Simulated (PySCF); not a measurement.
**BLYP/def2-TZVPPD run of GaF (SMILES [F][Ga])**

Aim: the vertical ionisation energy of GaF at BLYP/def2-TZVPPD, from 2 runs. The job is set up through a Python script.

The results are computed with PySCF 2.14.0.

1 further run of the same task is left out (set aside as unsound or not needed).

## Step 1: Starting point

The species is GaF (2 atoms), meant as a singlet with charge 0. As SMILES, `[F][Ga]`. The shape comes from GFN2-xTB, which is rough for such elements, and wasn't checked as a minimum.

Bond lengths: F1–Ga2 1.799 Å.

## Step 2: The energy at BLYP/def2-TZVPPD

Input file input.xyz:

```xyz
2
FGa
F      0.000000     0.000000     0.000000
Ga     0.000000     0.000000     1.799150
```

Input file input.py:

```python
from pyscf import gto, dft

mol = gto.Mole()
mol.atom = 'input.xyz'
mol.basis = 'def2-tzvppd'
mol.max_memory = 1860
mol.verbose = 3
mol.build()

mf = dft.RKS(mol, xc='blyp')
mf.conv_tol = 1e-10
mf.grids.level = 5
mf.kernel()
if not mf.converged:
    mf = mf.newton().run(mf.mo_coeff, mf.mo_occ)

e_final = mf.e_tot
print(f'total energy: {e_final:.8f} hartree')
```

Run with:

```bash
$ OMP_NUM_THREADS=1 python input.py
```

What it wrote:

```text
converged SCF energy = -2024.87855606376
total energy: -2024.87855606 hartree
```

Run time: 7.2 s. Hardware: 1 thread of Arm Neoverse V2, shared host; peak memory 0.43 GiB.

## Step 3: The doublet cation

Input file input.py:

```python
from pyscf import gto, dft

molecule = gto.Mole()
molecule.atom = '''
F      0.000000     0.000000     0.000000
Ga     0.000000     0.000000     1.799150
'''
molecule.charge = 1
molecule.basis = 'def2-tzvppd'
molecule.max_memory = 1860
molecule.verbose = 4
molecule.spin = 1
molecule.build()

mf = dft.UKS(molecule)
mf.xc = 'blyp'
mf.conv_tol = 1e-10
mf.grids.level = 5
mf.kernel()
if not mf.converged:
    mf = mf.newton().run(mf.mo_coeff, mf.mo_occ)

energy = mf.e_tot
print('E(%s) = %.9f' % ('BLYP', energy))
```

Run with:

```bash
$ OMP_NUM_THREADS=1 python input.py
```

What it wrote:

```text
PySCF version 2.14.0

[INPUT] num. atoms = 2
[INPUT] num. electrons = 39
[INPUT] charge = 1
[INPUT] spin (= nelec alpha-beta = 2S) = 1
[INPUT] symmetry False subgroup None
[INPUT] Mole.unit = angstrom
[INPUT] Symbol           X                Y                Z      unit          X                Y                Z       unit  Magmom
[INPUT]  1 F      0.000000000000   0.000000000000   0.000000000000 AA    0.000000000000   0.000000000000   0.000000000000 Bohr   0.0
[INPUT]  2 Ga     0.000000000000   0.000000000000   1.799150000000 AA    0.000000000000   0.000000000000   3.399900757011 Bohr   0.0

nuclear repulsion = 82.0612188237112
number of shells = 32
number of NR pGTOs = 161
number of NR cGTOs = 94
basis = def2-tzvppd
ecp = {}

[... 36 lines left out ...]
WARN: HOMO -0.250002681489867 >= LUMO -0.250002681489875
[... 50 lines left out ...]
converged SCF energy = -2024.49245507244  <S^2> = 0.75208102  2S+1 = 2.0020799
E(BLYP) = -2024.492455072
```

Wall time 13 s (1 thread of Arm Neoverse V2, shared host); peak memory 0.45 GiB.

## Step 4: Results

At BLYP/def2-TZVPPD:

| quantity | value |
| --- | --- |
| singlet GaF: total energy | -2024.87856 Eh |
| singlet GaF: dipole moment | 2.37 D |
| singlet GaF: HOMO energy | -6.78 eV |
| singlet GaF: LUMO energy | -2.15 eV |
| singlet GaF: HOMO–LUMO gap | 4.63 eV |
| doublet cation: total energy | -2024.49246 Eh |
| doublet cation: HOMO energy (highest over α and β) | -15.47 eV |
| doublet cation: LUMO energy (lowest over α and β) | -14.34 eV |
| doublet cation: ⟨S²⟩ | 0.752 |
| vertical ionisation energy (to the doublet cation) | 10.506 eV |

What this shows: The vertical ionisation energy comes to 10.51 eV (1014 kJ/mol). −ε(HOMO) before ionisation, 6.78 eV, is 3.73 eV below this ionisation energy.
